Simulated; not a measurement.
# Sn3GeO4: properties of a relaxed candidate, part 3 of 3

This session takes a relaxed cell of Sn3GeO4 and sets out to see whether it has a gap, which orbitals make up the states near it and how charge is shared, tighten the relaxation and test it by its phonons.

DFT PBE, scalar-relativistic, plane waves, PAW. Earlier steps stand in the parts before.

## 6. Phonons on a q mesh

input.yaml

```yaml
crystal:
  lattice:
    - [3.9718305449, -3.7097180937, -0.0058530039]
    - [3.9718305449, 3.7097180937, -0.0058530039]
    - [-3.9041299633, 0.0, 5.1244194089]
  atoms:
    - { symbol: Sn, position: [0.6292654461, 0.6292654461, 0.2596158227] }
    - { symbol: Sn, position: [0.3648418463, 0.8574771525, 0.7269036715] }
    - { symbol: Sn, position: [0.8574771525, 0.3648418463, 0.7269036715] }
    - { symbol: Ge, position: [0.1071567901, 0.1071567901, 0.2892643317] }
    - { symbol: O, position: [0.4670103883, 0.0415764372, 0.4998084308] }
    - { symbol: O, position: [0.0415764372, 0.4670103883, 0.4998084308] }
    - { symbol: O, position: [0.5616667331, 0.5616667331, 0.5275558726] }
    - { symbol: O, position: [0.9716360591, 0.9716360591, 0.4703163772] }
basis:
  ecutwfc: 420
kpoints:
  mp_grid: { grid: [8, 8, 8] }
hamiltonian:
  xc: pbe
scf:
  occupations: { method: fixed }
output:
  eigenvalues: true
phonons:
  method: dfpt
  dielectric: true
  rigid_motions: translations
  eigenvectors: true
  qmesh: [2, 2, 1]
  temperatures: { t_max: 1000, t_step: 100 }
  qpath:
    path:
      - [[0.0, 0.0, 0.0], [0.0, 0.0, 0.5], [-0.33680855, 0.33680855, 0.5]]
      - [[-0.66319145, -0.33680855, 0.5], [-0.5, -0.5, 0.5], [0.0, 0.0, 0.0], [-0.5, 0.5, 0.0]]
      - [[-0.5, 0.0, 0.5], [0.0, 0.0, 0.0], [-0.5, 0.0, 0.0]]
    npoints: 8
```

The run is started by

```
$ dft run input.yaml --threads 4 --pin off --max-ram 8192MiB --backend cpu --events-out ev --progress --plain --runs-dir out
```

The program printed:

```text
Warning: phonons: the dynamical matrix that this run interpolates holds no multipole term above the dipole-dipole one, and a site of this crystal is no centre of inversion, so its interpolated transverse optical and acoustic branches and sound speeds can stay off near Gamma, and the density of states and the thermodynamics with them. What a run solves at a wave vector of phonons.qpoints, Gamma apart, where the deck admits one, is free of this, and under fd what a larger phonons.supercell samples
Warning: RAYON_NUM_THREADS=4 ignored (pool sized by the plan → 4); use --threads N
Engine: dft, x86_64-unknown-linux-gnu
Pseudopotentials: kind: paw
Pseudopotential: Sn, paw, valence charge 14, recommended cutoff 420 eV (normal), Sn.paw
Pseudopotential: Ge, paw, valence charge 14, recommended cutoff 420 eV (normal), Ge.paw
Pseudopotential: O, paw, valence charge 6, recommended cutoff 420 eV (normal), O.paw
Functional definition: PBE
  parameter kappa = 0.804
  parameter beta = 0.06672455060314922
  exchange = pbe_x(kappa = kappa, mu = beta*pi^2/3)
  correlation = pbe_c(beta = beta)
Crystal: 8 atoms, lattice volume = 150.841 Å³
Basis set: ecut = 420 eV, 2941 PW (Γ), exchange–correlation on 80×80×90 points (8 copies of the dense FFT grid, shifted against one another)
Bands: 48, of which v1, the nominal top of the filled ones, is band 40 counted from 1 (39 counted from 0)
Symmetry: 2 space group operations
k-points: 260 of 512 (irreducible under 1 space group operation, time reversal used)
Non-local potential: Sn, projectors of the file, l = 0: 2, l = 1: 2, l = 2: 2, l = 3: 2
Non-local potential: Ge, projectors of the file, l = 0: 2, l = 1: 2, l = 2: 3, l = 3: 1
Non-local potential: O, projectors of the file, l = 0: 2, l = 1: 2, l = 2: 1
PAW form: soft (Blöchl's): semilocal exchange-correlation on the pseudo side does not see the compensation charge
PAW one-centre angular grid: Sn, 590 points (default); XC on 64 Gauss nodes
PAW one-centre angular grid: Ge, 590 points (default); XC on 64 Gauss nodes
PAW one-centre angular grid: O, 110 points (default); XC on 64 Gauss nodes
Initial density: superposition of atomic densities (neutral atoms: chi_scale 0, normalization atom), corrected by the library's trained network
Initial wavefunctions: pseudopotential atomic-orbital guess
Functional: x = pbe(κ = 0.804, μ = 0.2195149727645171), c = pbe(β = 0.06672455060314922)
SCF iter   1: F=—  HF=-24637.184538 eV  |F-HF|=—  |Δ(HF+E_count)|=         —  Δρ=1.93e-3  dr2=3.28e-3  ethr=1.77e-3  ⟨swp⟩=5.0  Hψ=45348  notcnv=0  defer=1410
preconditioner: auto → Resta (q_TF=auto, 2.455 Å⁻¹)  ε∞=3.2  [insulator: Δε(μ)=0.533 eV  Ē_g=18.356 eV  n_scr=34 (ndim 8)  ℏωp=27.0 eV  f_vac=0.052  ε∞_Penn≈3.2]
SCF iter   2: F=—  HF=-24637.185459 eV  |F-HF|=—  |Δ(HF+E_count)|=   9.22e-4  Δρ=1.05e-3  dr2=1.12e-3  ethr=4.10e-6  ⟨swp⟩=2.2  Hψ=25543  notcnv=0  defer=1560
SCF iter   3: F=—  HF=-24637.186227 eV  |F-HF|=—  |Δ(HF+E_count)|=   7.68e-4  Δρ=5.79e-4  dr2=4.37e-4  ethr=1.40e-6  ⟨swp⟩=2.0  Hψ=22627  notcnv=0  defer=1560
SCF iter   4: F=—  HF=-24637.186403 eV  |F-HF|=—  |Δ(HF+E_count)|=   1.76e-4  Δρ=1.24e-4  dr2=1.70e-5  ethr=5.47e-7  ⟨swp⟩=2.0  Hψ=16387  notcnv=0  defer=1560
SCF iter   5: F=—  HF=-24637.186409 eV  |F-HF|=—  |Δ(HF+E_count)|=   6.38e-6  Δρ=8.49e-5  dr2=1.11e-5  ethr=2.13e-8  ⟨swp⟩=2.0  Hψ=22107  notcnv=0  defer=782
SCF iter   6: F=—  HF=-24637.186409 eV  |F-HF|=—  |Δ(HF+E_count)|=   6.22e-7  Δρ=2.47e-5  dr2=9.59e-7  ethr=1.39e-8  ⟨swp⟩=2.0  Hψ=22107  notcnv=0  defer=773
SCF iter   7: F=—  HF=-24637.186475 eV  |F-HF|=—  |Δ(HF+E_count)|=   6.63e-5  Δρ=2.15e-5  dr2=6.00e-7  ethr=1.20e-9  ⟨swp⟩=2.0  Hψ=16907  notcnv=0  defer=773
SCF iter   8: F=—  HF=-24637.186475 eV  |F-HF|=—  |Δ(HF+E_count)|=   5.80e-8  Δρ=5.19e-6  dr2=3.87e-8  ethr=7.50e-10  ⟨swp⟩=2.0  Hψ=16895  notcnv=0  defer=773
SCF iter   9: F=—  HF=-24637.186475 eV  |F-HF|=—  |Δ(HF+E_count)|=   2.52e-8  Δρ=2.39e-6  dr2=8.48e-9  ethr=4.84e-11  ⟨swp⟩=2.0  Hψ=16154  notcnv=0  defer=773
SCF iter  10: F=—  HF=-24637.186475 eV  |F-HF|=—  |Δ(HF+E_count)|=   2.23e-9  Δρ=1.04e-6  dr2=1.63e-9  ethr=1.06e-11  ⟨swp⟩=2.0  Hψ=16611  notcnv=0  defer=773
SCF iter  11: F=—  HF=-24637.186475 eV  |F-HF|=—  |Δ(HF+E_count)|=  4.87e-10  Δρ=2.60e-7  dr2=1.27e-10  ethr=2.03e-12  ⟨swp⟩=2.0  Hψ=15700  notcnv=0  defer=773
SCF iter  12: F=-24637.186475 eV  HF=-24637.186475 eV  |F-HF|=3.64e-12  |Δ(HF+E_count)|=  1.78e-10  Δρ=9.28e-8  dr2=1.43e-11  ethr=1.00e-12  ⟨swp⟩=14.0  Hψ=75294  notcnv=0
SCF 1 converged in 12 iterations: F = -24637.186475 eV  dr2 = 1.43e-11
NSCF: frozen V_eff on 4 k-points
DFPT response loops at Γ: preconditioner auto → Resta (q_TF=auto, 2.455 Å⁻¹)  ε∞=10.6 (no band partly filled); β = 1.00, the filter's whole step (`scf.mixing.beta` (0.50) is not read by the response loops at its default; to damp them type it under 1.00, their step now; it binds the ground state too); Broyden in place of MSR1
the response loops of the zone centre start from zero, take more passes and end by a threshold: the memory limit or budget leaves too little room for the subspace of the ground state's own states beside the solves, or none could be made (phonons.method)
```

It took 38 min on 4 threads of Intel Xeon Platinum 8488C (Sapphire Rapids), shared host.

It was stopped at the time limit.

## 7. Zone-centre modes

Edit input.yaml of step 6 so:

```diff
@@ -29,9 +29 @@
   eigenvectors: true
-  qmesh: [2, 2, 1]
-  temperatures: { t_max: 1000, t_step: 100 }
-  qpath:
-    path:
-      - [[0.0, 0.0, 0.0], [0.0, 0.0, 0.5], [-0.33680855, 0.33680855, 0.5]]
-      - [[-0.66319145, -0.33680855, 0.5], [-0.5, -0.5, 0.5], [0.0, 0.0, 0.0], [-0.5, 0.5, 0.0]]
-      - [[-0.5, 0.0, 0.5], [0.0, 0.0, 0.0], [-0.5, 0.0, 0.0]]
-    npoints: 8
```

The run is started by

```
$ dft run input.yaml --threads 4 --pin off --max-ram 8192MiB --backend cpu --events-out ev --progress --plain --runs-dir out
```

The program printed:

```text
Warning: RAYON_NUM_THREADS=4 ignored (pool sized by the plan → 4); use --threads N
[... 10 set-up lines as earlier in the session ...]
Crystal: 8 atoms, lattice volume = 150.841 Å³
Basis set: ecut = 420 eV, 2941 PW (Γ), exchange–correlation on 80×80×90 points (8 copies of the dense FFT grid, shifted against one another)
Bands: 48, of which v1, the nominal top of the filled ones, is band 40 counted from 1 (39 counted from 0)
[... 1 set-up line as earlier in the session ...]
k-points: 260 of 512 (irreducible under 1 space group operation, time reversal used)
[... 10 set-up lines as earlier in the session ...]
SCF iter   1: F=—  HF=-24637.184538 eV  |F-HF|=—  |Δ(HF+E_count)|=         —  Δρ=1.93e-3  dr2=3.28e-3  ethr=1.77e-3  ⟨swp⟩=5.0  Hψ=45348  notcnv=0  defer=1410
preconditioner: auto → Resta (q_TF=auto, 2.455 Å⁻¹)  ε∞=3.2  [insulator: Δε(μ)=0.533 eV  Ē_g=18.356 eV  n_scr=34 (ndim 8)  ℏωp=27.0 eV  f_vac=0.052  ε∞_Penn≈3.2]
SCF iter   2: F=—  HF=-24637.185459 eV  |F-HF|=—  |Δ(HF+E_count)|=   9.22e-4  Δρ=1.05e-3  dr2=1.12e-3  ethr=4.10e-6  ⟨swp⟩=2.2  Hψ=25543  notcnv=0  defer=1560
SCF iter   3: F=—  HF=-24637.186227 eV  |F-HF|=—  |Δ(HF+E_count)|=   7.68e-4  Δρ=5.79e-4  dr2=4.37e-4  ethr=1.40e-6  ⟨swp⟩=2.0  Hψ=22627  notcnv=0  defer=1560
SCF iter   4: F=—  HF=-24637.186403 eV  |F-HF|=—  |Δ(HF+E_count)|=   1.76e-4  Δρ=1.24e-4  dr2=1.70e-5  ethr=5.47e-7  ⟨swp⟩=2.0  Hψ=16387  notcnv=0  defer=1560
SCF iter   5: F=—  HF=-24637.186409 eV  |F-HF|=—  |Δ(HF+E_count)|=   6.38e-6  Δρ=8.49e-5  dr2=1.11e-5  ethr=2.13e-8  ⟨swp⟩=2.0  Hψ=22107  notcnv=0  defer=782
SCF iter   6: F=—  HF=-24637.186409 eV  |F-HF|=—  |Δ(HF+E_count)|=   6.22e-7  Δρ=2.47e-5  dr2=9.59e-7  ethr=1.39e-8  ⟨swp⟩=2.0  Hψ=22107  notcnv=0  defer=773
SCF iter   7: F=—  HF=-24637.186475 eV  |F-HF|=—  |Δ(HF+E_count)|=   6.63e-5  Δρ=2.15e-5  dr2=6.00e-7  ethr=1.20e-9  ⟨swp⟩=2.0  Hψ=16907  notcnv=0  defer=773
SCF iter   8: F=—  HF=-24637.186475 eV  |F-HF|=—  |Δ(HF+E_count)|=   5.80e-8  Δρ=5.19e-6  dr2=3.87e-8  ethr=7.50e-10  ⟨swp⟩=2.0  Hψ=16895  notcnv=0  defer=773
SCF iter   9: F=—  HF=-24637.186475 eV  |F-HF|=—  |Δ(HF+E_count)|=   2.52e-8  Δρ=2.39e-6  dr2=8.48e-9  ethr=4.84e-11  ⟨swp⟩=2.0  Hψ=16154  notcnv=0  defer=773
SCF iter  10: F=—  HF=-24637.186475 eV  |F-HF|=—  |Δ(HF+E_count)|=   2.23e-9  Δρ=1.04e-6  dr2=1.63e-9  ethr=1.06e-11  ⟨swp⟩=2.0  Hψ=16611  notcnv=0  defer=773
SCF iter  11: F=—  HF=-24637.186475 eV  |F-HF|=—  |Δ(HF+E_count)|=  4.87e-10  Δρ=2.60e-7  dr2=1.27e-10  ethr=2.03e-12  ⟨swp⟩=2.0  Hψ=15700  notcnv=0  defer=773
SCF iter  12: F=-24637.186475 eV  HF=-24637.186475 eV  |F-HF|=3.64e-12  |Δ(HF+E_count)|=  1.78e-10  Δρ=9.28e-8  dr2=1.43e-11  ethr=1.00e-12  ⟨swp⟩=14.0  Hψ=75294  notcnv=0
SCF 1 converged in 12 iterations: F = -24637.186475 eV  dr2 = 1.43e-11
NSCF: frozen V_eff on 4 k-points
DFPT response loops at Γ: preconditioner auto → Resta (q_TF=auto, 2.455 Å⁻¹)  ε∞=10.6 (no band partly filled); β = 1.00, the filter's whole step (`scf.mixing.beta` (0.50) is not read by the response loops at its default; to damp them type it under 1.00, their step now; it binds the ground state too); Broyden in place of MSR1
the response loops of the zone centre start from zero, take more passes and end by a threshold: the memory limit or budget leaves too little room for the subspace of the ground state's own states beside the solves, or none could be made (phonons.method)
```

It took 13 min on 4 threads of Intel Xeon Platinum 8488C (Sapphire Rapids), shared host.

Time ran out before the run ended; nothing from it is used below.

## 8. Outcome

The summary covers parts 1 to 3.

| quantity | value |
| --- | --- |
| gap | 0.52 eV, indirect on the path |
| Bader charges | Sn +1.27 to +1.28, Ge +1.20, O -1.26 to -1.25 e |

In words: It has a gap of 0.52 eV, with the valence top at Γ and the conduction bottom at A on the path. Of the projected weight, the top eV of the valence band is O 2p (42 %) and Sn 5s (28 %), and the lowest eV of the conduction band Sn 5p (64 %) and Ge 4p (13 %). Bader charges of up to 1.3 e point to polar bonding.

Spin-orbit coupling is left out, though the cell holds Sn; it can move the gap.
